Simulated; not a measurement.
# 10 H2O + 1 SH2 in a periodic box: molecular dynamics

The plan is to see how the packed molecules move, order and perhaps react. The start is relaxed first. Runs: 300 steps of 0.5 fs under a Langevin thermostat at 500 K; 320 steps of 0.5 fs under a Langevin thermostat and barostat at 500 K and 20 GPa. The molecules were packed at random to 0.988 g/cm³.

Method: DFT LDA, plane waves, PAW, scalar-relativistic, no spin polarisation.

### 1 The starting structure

The cell holds 33 atoms (H22O10S): a = 7.114 Å, b = 7.114 Å, c = 7.114 Å, α = 90.00°, β = 90.00°, γ = 90.00°.

Its coordinates follow in the input file.

### 2 Relaxing the start

input.yaml

```yaml
accuracy: low
crystal:
  lattice:
    - [7.113787, 0.0, 0.0]
    - [0.0, 7.113787, 0.0]
    - [0.0, 0.0, 7.113787]
  atoms:
    - { symbol: O, position: [0.7452871, 0.1707196, 0.6513117] }
    - { symbol: H, position: [0.7913749, 0.2979633, 0.6363902] }
    - { symbol: H, position: [0.7361682, 0.1238268, 0.5238142] }
    - { symbol: O, position: [0.1330818, 0.0258143, 0.4268626] }
    - { symbol: H, position: [0.2290371, 0.1004828, 0.3655852] }
    - { symbol: H, position: [0.0943564, -0.0629896, 0.331197] }
    - { symbol: O, position: [0.1824429, 0.6612271, 0.0122327] }
    - { symbol: H, position: [0.2506425, 0.744953, -0.070692] }
    - { symbol: H, position: [0.2165478, 0.7035291, 0.137073] }
    - { symbol: O, position: [0.028825, 0.3835825, 0.9157244] }
    - { symbol: H, position: [0.1402722, 0.3400947, 0.9807325] }
    - { symbol: H, position: [0.0771964, 0.4670665, 0.8196602] }
    - { symbol: O, position: [0.1182072, 0.5399488, 0.379204] }
    - { symbol: H, position: [0.0562698, 0.5392262, 0.5004514] }
    - { symbol: H, position: [0.1127218, 0.4100942, 0.3386405] }
    - { symbol: O, position: [0.5387516, 0.7592536, 0.383255] }
    - { symbol: H, position: [0.4704428, 0.8544014, 0.4526705] }
    - { symbol: H, position: [0.5668532, 0.6641981, 0.4765955] }
    - { symbol: O, position: [0.483662, 0.1458285, 0.0897758] }
    - { symbol: H, position: [0.5123204, 0.2610192, 0.0230862] }
    - { symbol: H, position: [0.5045972, 0.0481366, -0.0027213] }
    - { symbol: O, position: [0.6228996, 0.6111449, 1.0105826] }
    - { symbol: H, position: [0.706708, 0.5183111, 0.9567706] }
    - { symbol: H, position: [0.5010617, 0.5795539, 0.9586668] }
    - { symbol: O, position: [0.3950461, 0.0698741, 0.7184577] }
    - { symbol: H, position: [0.4187922, 0.1173492, 0.5930785] }
    - { symbol: H, position: [0.4727651, -0.0416114, 0.7267315] }
    - { symbol: O, position: [0.8630338, 0.0953339, 0.0705968] }
    - { symbol: H, position: [0.9447103, 0.1215599, -0.0351333] }
    - { symbol: H, position: [0.8592341, -0.0406447, 0.0763484] }
    - { symbol: S, position: [0.8793187, 0.7797278, 0.7737266] }
    - { symbol: H, position: [0.9169016, 0.6999072, 0.940069] }
    - { symbol: H, position: [1.0342104, 0.8867159, 0.777687] }
basis:
  ecutwfc: 420.0
kpoints:
  mp_grid: { grid: [1, 1, 1] }
hamiltonian:
  xc: lda
scf:
  occupations: { method: fermi_dirac, width: 0.02 }
  lower_state_search: "off"
relax:
  f_tol: 0.3
  max_steps: 15
  adjacent_minimum: "off"
```

The run is started by

```
dft run input.yaml --threads 1 --pin off --max-ram 3072MiB --backend cpu --events-out ev --progress --plain --runs-dir out
```

Standard output (excerpt; [...] marks lines left out):

```text
Warning: RAYON_NUM_THREADS=1 ignored (pool sized by the plan → 1); use --threads N
[...]
Pseudopotentials: kind: paw
Pseudopotential: O, paw, valence charge 6, recommended cutoff 420 eV (normal), O.paw
Pseudopotential: H, paw, valence charge 1, recommended cutoff 420 eV (normal), H.paw
Pseudopotential: S, paw, valence charge 6, recommended cutoff 420 eV (normal), S.paw
Functional definition: SPW92
[...]
Crystal: 33 atoms, lattice volume = 360.000 Å³
Basis set: ecut = 420 eV, 7075 PW (Γ)
Bands: 77, of which v1, the nominal top of the filled ones, is band 44 counted from 1 (43 counted from 0)
Symmetry: 1 space group operations
Space group: P1 (ITA 1), of the structure as read, at distance tolerance 7.1e-5 Å
k-points: 1
[...]
SCF iter   1: F=—  HF=-6764.049256 eV  |F-HF|=—  |Δ(HF+E_count)|=         —  Δρ=8.19e-3  dr2=1.26e-1  ethr=1.77e-3  ⟨swp⟩=6.0  Hψ=368  notcnv=0  defer=12
[...]
relax step   1: F+E_penalty+E_count = -6763.99739060 eV  Δ(F+E_penalty+E_count) = +0.000e0 eV  max|allowed force component| = 1.153e0 eV/Å  Δτ_max = 0.0000 Å  (6 SCF iters, dr2 threshold 1.00e-4 eV, accepted)
[...]
relax step   5: F+E_penalty+E_count = -6767.25661464 eV  Δ(F+E_penalty+E_count) = -5.662e-1 eV  max|allowed force component| = 1.379e0 eV/Å  Δτ_max = 0.1924 Å  (7 SCF iters, dr2 threshold 1.00e-4 eV, accepted)
[...]
relax step   6: F+E_penalty+E_count = -6767.70899967 eV  Δ(F+E_penalty+E_count) = -4.524e-1 eV  max|allowed force component| = 1.186e0 eV/Å  Δτ_max = 0.1910 Å  (6 SCF iters, dr2 threshold 1.00e-4 eV, accepted)
[...]
```

### 3 More of the same log: start relaxed

The log, continued:

```text
relax step   7: F+E_penalty+E_count = -6768.11287287 eV  Δ(F+E_penalty+E_count) = -4.039e-1 eV  max|allowed force component| = 1.104e0 eV/Å  Δτ_max = 0.2000 Å  (7 SCF iters, dr2 threshold 1.00e-4 eV, accepted)
preconditioner: auto → Resta (q_TF=auto, 2.157 Å⁻¹)  ε∞=2.2  [insulator: Δε(μ)=3.883 eV  Ē_g=16.504 eV  σ=0.020 eV  W_gap=1.00  n_scr=56 (ndim 8)  ℏωp=18.4 eV  f_vac=0.232  D(μ)=0.00/eV (n_scr^D=0)  ε∞_Penn≈2.2]
relax step   8: F+E_penalty+E_count = -6768.45778188 eV  Δ(F+E_penalty+E_count) = -3.449e-1 eV  max|allowed force component| = 1.783e0 eV/Å  Δτ_max = 0.1947 Å  (6 SCF iters, dr2 threshold 1.00e-4 eV, accepted)
preconditioner: auto → Resta (q_TF=auto, 2.157 Å⁻¹)  ε∞=2.2  [insulator: Δε(μ)=3.988 eV  Ē_g=16.587 eV  σ=0.020 eV  W_gap=1.00  n_scr=56 (ndim 8)  ℏωp=18.4 eV  f_vac=0.241  D(μ)=0.00/eV (n_scr^D=0)  ε∞_Penn≈2.2]
relax step   9: F+E_penalty+E_count = -6768.75457866 eV  Δ(F+E_penalty+E_count) = -2.968e-1 eV  max|allowed force component| = 1.476e0 eV/Å  Δτ_max = 0.2000 Å  (6 SCF iters, dr2 threshold 1.00e-4 eV, accepted)
preconditioner: auto → Resta (q_TF=auto, 2.157 Å⁻¹)  ε∞=2.2  [insulator: Δε(μ)=3.978 eV  Ē_g=16.694 eV  σ=0.020 eV  W_gap=1.00  n_scr=56 (ndim 8)  ℏωp=18.4 eV  f_vac=0.254  D(μ)=0.00/eV (n_scr^D=0)  ε∞_Penn≈2.2]
relax step  10: F+E_penalty+E_count = -6769.11131816 eV  Δ(F+E_penalty+E_count) = -3.567e-1 eV  max|allowed force component| = 7.542e-1 eV/Å  Δτ_max = 0.1937 Å  (6 SCF iters, dr2 threshold 1.00e-4 eV, accepted)
preconditioner: auto → Resta (q_TF=auto, 2.157 Å⁻¹)  ε∞=2.2  [insulator: Δε(μ)=4.034 eV  Ē_g=16.752 eV  σ=0.020 eV  W_gap=1.00  n_scr=56 (ndim 8)  ℏωp=18.4 eV  f_vac=0.264  D(μ)=0.00/eV (n_scr^D=0)  ε∞_Penn≈2.2]
relax step  11: F+E_penalty+E_count = -6769.32454114 eV  Δ(F+E_penalty+E_count) = -2.132e-1 eV  max|allowed force component| = 3.932e-1 eV/Å  Δτ_max = 0.1929 Å  (6 SCF iters, dr2 threshold 1.00e-4 eV, accepted)
preconditioner: auto → Resta (q_TF=auto, 2.157 Å⁻¹)  ε∞=2.2  [insulator: Δε(μ)=4.089 eV  Ē_g=16.816 eV  σ=0.020 eV  W_gap=1.00  n_scr=56 (ndim 8)  ℏωp=18.4 eV  f_vac=0.275  D(μ)=0.00/eV (n_scr^D=0)  ε∞_Penn≈2.2]
relax step  12: F+E_penalty+E_count = -6769.50430256 eV  Δ(F+E_penalty+E_count) = -1.798e-1 eV  max|allowed force component| = 5.165e-1 eV/Å  Δτ_max = 0.1951 Å  (9 SCF iters, accepted)
preconditioner: auto → Resta (q_TF=auto, 2.157 Å⁻¹)  ε∞=2.2  [insulator: Δε(μ)=4.115 eV  Ē_g=16.857 eV  σ=0.020 eV  W_gap=1.00  n_scr=56 (ndim 8)  ℏωp=18.4 eV  f_vac=0.287  D(μ)=0.00/eV (n_scr^D=0)  ε∞_Penn≈2.2]
relax step  13: F+E_penalty+E_count = -6769.67523173 eV  Δ(F+E_penalty+E_count) = -1.709e-1 eV  max|allowed force component| = 5.165e-1 eV/Å  Δτ_max = 0.1972 Å  (9 SCF iters, accepted)
preconditioner: auto → Resta (q_TF=auto, 2.157 Å⁻¹)  ε∞=2.2  [insulator: Δε(μ)=4.113 eV  Ē_g=16.871 eV  σ=0.020 eV  W_gap=1.00  n_scr=56 (ndim 8)  ℏωp=18.4 eV  f_vac=0.288  D(μ)=0.00/eV (n_scr^D=0)  ε∞_Penn≈2.2]
relax step  14: F+E_penalty+E_count = -6769.78904528 eV  Δ(F+E_penalty+E_count) = -1.138e-1 eV  max|allowed force component| = 3.023e-1 eV/Å  Δτ_max = 0.1951 Å  (5 SCF iters, dr2 threshold 1.00e-4 eV, accepted)
preconditioner: auto → Resta (q_TF=auto, 2.157 Å⁻¹)  ε∞=2.2  [insulator: Δε(μ)=4.110 eV  Ē_g=16.886 eV  σ=0.020 eV  W_gap=1.00  n_scr=56 (ndim 8)  ℏωp=18.4 eV  f_vac=0.291  D(μ)=0.00/eV (n_scr^D=0)  ε∞_Penn≈2.2]
relax step  15: F+E_penalty+E_count = -6769.89306328 eV  Δ(F+E_penalty+E_count) = -1.040e-1 eV  max|allowed force component| = 2.846e-1 eV/Å  Δτ_max = 0.1951 Å  (9 SCF iters, accepted)
Free energy (F): -6769.893063 eV
Harris-Foulkes:  -6769.893063 eV  (|F-HF|=1.29e-8)
Internal energy: -6769.893063 eV  (E = F + TS)
E sigma→0 (E₀):  -6769.893063 eV
Fermi energy:    -0.399661 eV
--- Per-component energies (eV) ---
  E_band       = -846.059512
  E_kinetic    = 2139.957151
  E_local      = -7242.865518  (includes V_loc(G=0)·N_el)
  E_nonlocal   = 567.542046
  E_hartree    = 2668.888892
  E_xc         = -999.798085
  E_vxc        = -1253.314510  (∫ρ·V_xc dr)
  E_paw        = -2057.974955  (= ΣΔE_a)
  E_vpaw       = -395.156681  (= ΣTr[D̂ρ^β])
  E_aug_tail   = 0.001065  (compensation charges beyond the density's cutoff)
  E_ewald      = -1846.766073
  E_core_change = 1.122412  (= ΣΔE_core)
  E_smearing   = -0.000000  (= −TS)
  E_closure    = -0.000000  (closes the sum)
  Σ components = -6769.893063   (vs F -6769.893063, Δ=0.00e0)
--- Forces (eV/Å), atoms counted from 1 ---
  atom   1  O      0.07658601    -0.05777840    -0.07091739
  atom   2  H     -0.03035783    -0.00189976     0.07424210
  atom   3  H     -0.02610330     0.00174502     0.02386305
  atom   4  O      0.00887676     0.03942435    -0.03975866
  atom   5  H     -0.02101146    -0.01443088     0.04394552
  atom   6  H      0.03779753     0.03979066     0.04336810
  atom   7  O      0.00346353    -0.01644306    -0.06184894
  atom   8  H     -0.02164760    -0.03094654     0.02195782
  atom   9  H      0.03212524     0.02255898    -0.04804975
  atom  10  O      0.05921079     0.04037476     0.05629309
  atom  11  H     -0.10590965    -0.01097365    -0.01896049
[...]
  atom  12  H     -0.07644077    -0.03452999     0.04578067
  atom  13  O     -0.02294818     0.01318226     0.03884923
  atom  14  H      0.05266298    -0.04316560    -0.10692072
  atom  15  H      0.03007497     0.03523553    -0.00791725
  atom  16  O     -0.06820884    -0.16171436    -0.04996814
  atom  17  H      0.07537681     0.08234325    -0.00477419
  atom  18  H      0.13094022     0.17429094     0.00048459
  atom  19  O     -0.03171136    -0.02926275    -0.01989621
  atom  20  H     -0.01369177    -0.01289533    -0.01412528
  atom  21  H     -0.00756497     0.02354975     0.01128781
  atom  22  O     -0.00901678    -0.04365913    -0.10591951
  atom  23  H     -0.02572125     0.02428071     0.06943568
  atom  24  H      0.00973122    -0.03020190    -0.00585904
  atom  25  O     -0.00872027    -0.03312596    -0.05827604
  atom  26  H      0.01073085     0.01923551    -0.04365066
  atom  27  H      0.01655285     0.04782027     0.02508592
  atom  28  O     -0.28462498    -0.09992696    -0.06316757
  atom  29  H     -0.00807806    -0.03177243     0.14757234
  atom  30  H      0.18575923     0.14245986     0.18519416
  atom  31  S      0.07948379     0.01125558    -0.06258677
  atom  32  H     -0.00428556    -0.00604139    -0.03378114
  atom  33  H     -0.04329499    -0.05877783     0.02898964
  max |Σ_I F_I| component: 3.52e-5 eV/Å
--- Relaxed structure (15 steps of the walk, 15 accepted, 0 SCFs on fresh bases) ---
  F+E_penalty+E_count = -6769.89306328 eV   max|allowed force component| = 2.846e-1 eV/Å
  atoms:
    - { symbol: O, position: [0.7173902264818344, 0.19405071532931595, 0.7260084882510307] }
    - { symbol: H, position: [0.8475687227324926, 0.20391834559866398, 0.7773833899664951] }
    - { symbol: H, position: [0.7286482111339447, 0.15516157588740317, 0.5945648704815861] }
    - { symbol: O, position: [0.22526766507393606, 0.07810969140343495, 0.4061296722601631] }
    - { symbol: H, position: [0.2924198911348052, 0.13244001292790256, 0.2919081785193888] }
    - { symbol: H, position: [0.09710290219163958, 0.055300828096771296, 0.3485217141215535] }
    - { symbol: O, position: [0.25720155163481556, 0.652911817944291, -0.04429951571657262] }
    - { symbol: H, position: [0.3025000608298508, 0.780790536225787, -0.07953893211297086] }
    - { symbol: H, position: [0.2279744977923445, 0.6421570051746307, 0.09472209462797546] }
    - { symbol: O, position: [0.02639006704449612, 0.2800153706666743, 0.9312930817330792] }
    - { symbol: H, position: [0.15891420081708568, 0.25537558497169, 0.9858580879383996] }
    - { symbol: H, position: [0.019932243513686703, 0.41729311064015684, 0.9278004714529753] }
    - { symbol: O, position: [0.19456878024838442, 0.5631181466839653, 0.3089810555936614] }
    - { symbol: H, position: [0.11193786979131487, 0.6163055938470371, 0.409708484228653] }
    - { symbol: H, position: [0.18904226751274095, 0.42672892433585924, 0.3246844618389953] }
    - { symbol: O, position: [0.5498351682463901, 0.8965020879395087, 0.43596026243666536] }
    - { symbol: H, position: [0.4163842091247421, 0.9381688149721478, 0.41736134459483415] }
    - { symbol: H, position: [0.5414082423688807, 0.7594262454001715, 0.43107030184115236] }
    - { symbol: O, position: [0.3467428149573542, 0.2046003477033342, 0.08492534330334733] }
    - { symbol: H, position: [0.44794038088115373, 0.3071369227949332, 0.05045322385170469] }
    - { symbol: H, position: [0.371177778313479, 0.10459287165783653, -0.01219224161648437] }
    - { symbol: O, position: [0.5691413481434652, 0.4475600414897618, 0.9623954364425468] }
    - { symbol: H, position: [0.6103750872460382, 0.3796435278539526, 0.8466637645208667] }
    - { symbol: H, position: [0.4620179234150157, 0.5348150254036278, 0.932899297462128] }
    - { symbol: O, position: [0.38165750906257984, -0.024937466325337398, 0.7981865689355654] }
    - { symbol: H, position: [0.3057281562890901, 0.022930689155432265, 0.6923735694349449] }
    - { symbol: H, position: [0.511196764089421, -0.022547710919533337, 0.7471325798476821] }
    - { symbol: O, position: [0.9076288351287605, 0.07412979338244143, 0.22305770370301584] }
    - { symbol: H, position: [0.9229920580203976, 0.15471864492713333, 0.10830638412917701] }
    - { symbol: H, position: [0.7886094590865146, 0.004912983304922348, 0.215543540391991] }
    - { symbol: S, position: [0.9482718089617913, 0.744482042936876, 0.6366082319544504] }
    - { symbol: H, position: [1.0759165232477268, 0.6966512491361829, 0.7769996578151463] }
    - { symbol: H, position: [1.0498566754838272, 0.899135129453024, 0.586960927766852] }
```

Run time: 56 s. Hardware: 1 thread of Arm Neoverse N1, shared host; peak memory 0.42 GiB.

The steps of the relaxation:

```
step  energy from step 1 (eV/cell)  largest force component (eV/Å)
   1                        0.0000                          1.1534
   2                       -1.1375                          1.6445
   3                       -1.9580                          2.2768
   4                       -2.6930                          1.9079
   5                       -3.2592                          1.3789
   6                       -3.7116                          1.1861
   7                       -4.1155                          1.1035
   8                       -4.4604                          1.7828
   9                       -4.7572                          1.4760
  10                       -5.1139                          0.7542
  11                       -5.3272                          0.3932
  12                       -5.5069                          0.5165
  13                       -5.6778                          0.5165
  14                       -5.7917                          0.3023
  15                       -5.8957                          0.2846
```

Step 1 is the start.

The atom that moved most is H32, by 1.62 Å.

### 4 Run 1

300 steps of 0.5 fs under a Langevin thermostat at 500 K, from the relaxed start. H is given a mass of 2.014 u.

input.yaml

```yaml
accuracy: low
crystal:
  lattice:
    - [7.113787, 0.0, 0.0]
    - [0.0, 7.113787, 0.0]
    - [0.0, 0.0, 7.113787]
  atoms:
    - { symbol: O, position: [0.71739023, 0.19405072, 0.72600849] }
    - { symbol: H, position: [0.84756872, 0.20391835, 0.77738339] }
    - { symbol: H, position: [0.72864821, 0.15516158, 0.59456487] }
    - { symbol: O, position: [0.22526767, 0.07810969, 0.40612967] }
    - { symbol: H, position: [0.29241989, 0.13244001, 0.29190818] }
    - { symbol: H, position: [0.0971029, 0.05530083, 0.34852171] }
    - { symbol: O, position: [0.25720155, 0.65291182, -0.04429952] }
    - { symbol: H, position: [0.30250006, 0.78079054, -0.07953893] }
    - { symbol: H, position: [0.2279745, 0.64215701, 0.09472209] }
    - { symbol: O, position: [0.02639007, 0.28001537, 0.93129308] }
    - { symbol: H, position: [0.1589142, 0.25537558, 0.98585809] }
    - { symbol: H, position: [0.01993224, 0.41729311, 0.92780047] }
    - { symbol: O, position: [0.19456878, 0.56311815, 0.30898106] }
    - { symbol: H, position: [0.11193787, 0.61630559, 0.40970848] }
    - { symbol: H, position: [0.18904227, 0.42672892, 0.32468446] }
    - { symbol: O, position: [0.54983517, 0.89650209, 0.43596026] }
    - { symbol: H, position: [0.41638421, 0.93816881, 0.41736134] }
    - { symbol: H, position: [0.54140824, 0.75942625, 0.4310703] }
    - { symbol: O, position: [0.34674281, 0.20460035, 0.08492534] }
    - { symbol: H, position: [0.44794038, 0.30713692, 0.05045322] }
    - { symbol: H, position: [0.37117778, 0.10459287, -0.01219224] }
    - { symbol: O, position: [0.56914135, 0.44756004, 0.96239544] }
    - { symbol: H, position: [0.61037509, 0.37964353, 0.84666376] }
    - { symbol: H, position: [0.46201792, 0.53481503, 0.9328993] }
    - { symbol: O, position: [0.38165751, -0.02493747, 0.79818657] }
    - { symbol: H, position: [0.30572816, 0.02293069, 0.69237357] }
    - { symbol: H, position: [0.51119676, -0.02254771, 0.74713258] }
    - { symbol: O, position: [0.90762884, 0.07412979, 0.2230577] }
    - { symbol: H, position: [0.92299206, 0.15471864, 0.10830638] }
    - { symbol: H, position: [0.78860946, 0.00491298, 0.21554354] }
    - { symbol: S, position: [0.94827181, 0.74448204, 0.63660823] }
    - { symbol: H, position: [1.07591652, 0.69665125, 0.77699966] }
    - { symbol: H, position: [1.04985668, 0.89913513, 0.58696093] }
basis:
  ecutwfc: 420.0
kpoints:
  mp_grid: { grid: [1, 1, 1] }
hamiltonian:
  xc: lda
scf:
  occupations: { method: fermi_dirac, width: 0.02 }
  lower_state_search: "off"
md:
  timestep: 0.5
  n_steps: 300
  ensemble: nvt_langevin
  temperature: 500.0
  initial_velocities: maxwell_boltzmann
  seed: 270706
  friction: 0.02
  masses: [{ species: H, mass: 2.014 }]
```

The run is started by

```
dft run input.yaml --threads 1 --pin off --max-ram 3072MiB --backend cpu --events-out ev --progress --plain --runs-dir out
```

Standard output (excerpt; [...] marks lines left out):

```text
Warning: md: disabling space-group detection — thermal motion breaks the input geometry's symmetry, so no spatial operation reduces the k-mesh or symmetrises the density; time reversal is kept, so that k and −k are solved as one point where they differ and the mesh holds both, and exact [...]
Warning: RAYON_NUM_THREADS=1 ignored (pool sized by the plan → 1); use --threads N
[...]
Pseudopotentials: kind: paw
Pseudopotential: O, paw, valence charge 6, recommended cutoff 420 eV (normal), O.paw
Pseudopotential: H, paw, valence charge 1, recommended cutoff 420 eV (normal), H.paw
[...]
Basis set: ecut = 420 eV, 7075 PW (Γ)
Bands: 77, of which v1, the nominal top of the filled ones, is band 44 counted from 1 (43 counted from 0)
Symmetry: 1 space group operations
k-points: 1
[...]
SCF iter   1: F=—  HF=-6769.934826 eV  |F-HF|=—  |Δ(HF+E_count)|=         —  Δρ=7.47e-3  dr2=1.27e-1  ethr=1.77e-3  ⟨swp⟩=6.0  Hψ=354  notcnv=0  defer=13
[...]
md step     0: t =     0.00 fs  T =   484.8 K  F+E_penalty+E_count = -6769.89306328 eV  E_kin = 2.068160 eV  (9 SCF iters)
[...]
md step     5: t =     2.50 fs  T =   394.8 K  F+E_penalty+E_count = -6769.35765689 eV  E_kin = 1.684166 eV  (6 SCF iters)
md step     6: t =     3.00 fs  T =   361.4 K  F+E_penalty+E_count = -6769.24212042 eV  E_kin = 1.541660 eV  (6 SCF iters)
```

### 5 More of the same log: dynamics from the start

The log, continued (excerpt; [...] marks lines left out):

```text
md step     7: t =     3.50 fs  T =   344.0 K  F+E_penalty+E_count = -6769.17349809 eV  E_kin = 1.467425 eV  (6 SCF iters)
[...]
md step    23: t =    11.50 fs  T =   314.9 K  F+E_penalty+E_count = -6768.78725836 eV  E_kin = 1.343374 eV  (6 SCF iters)
[...]
md step    39: t =    19.50 fs  T =   341.6 K  F+E_penalty+E_count = -6768.84825631 eV  E_kin = 1.456965 eV  (6 SCF iters)
[...]
  atom   3  H     -0.12958705    -0.04612467     2.05818093
  atom   4  O      0.64939134     0.99872864     0.27586629
  atom   5  H     -0.50650698    -0.93169173     0.03085428
  atom   6  H      0.08938815    -0.33431188    -0.18334349
  atom   7  O      0.15864683     0.32247265    -1.46666653
  atom   8  H     -0.01979685    -0.97504109    -0.07437341
[...]
--- MD trajectory: 300 steps, t = 0.0 → 150.0 fs ---
  final state: T = 383.3 K   F+E_penalty+E_count = -6768.65844721 eV   E_kin = 1.635160 eV
```

Wall time 12 min (1 thread of Arm Neoverse N1, shared host); peak memory 0.44 GiB.

(Continued in part 2 of 3.)
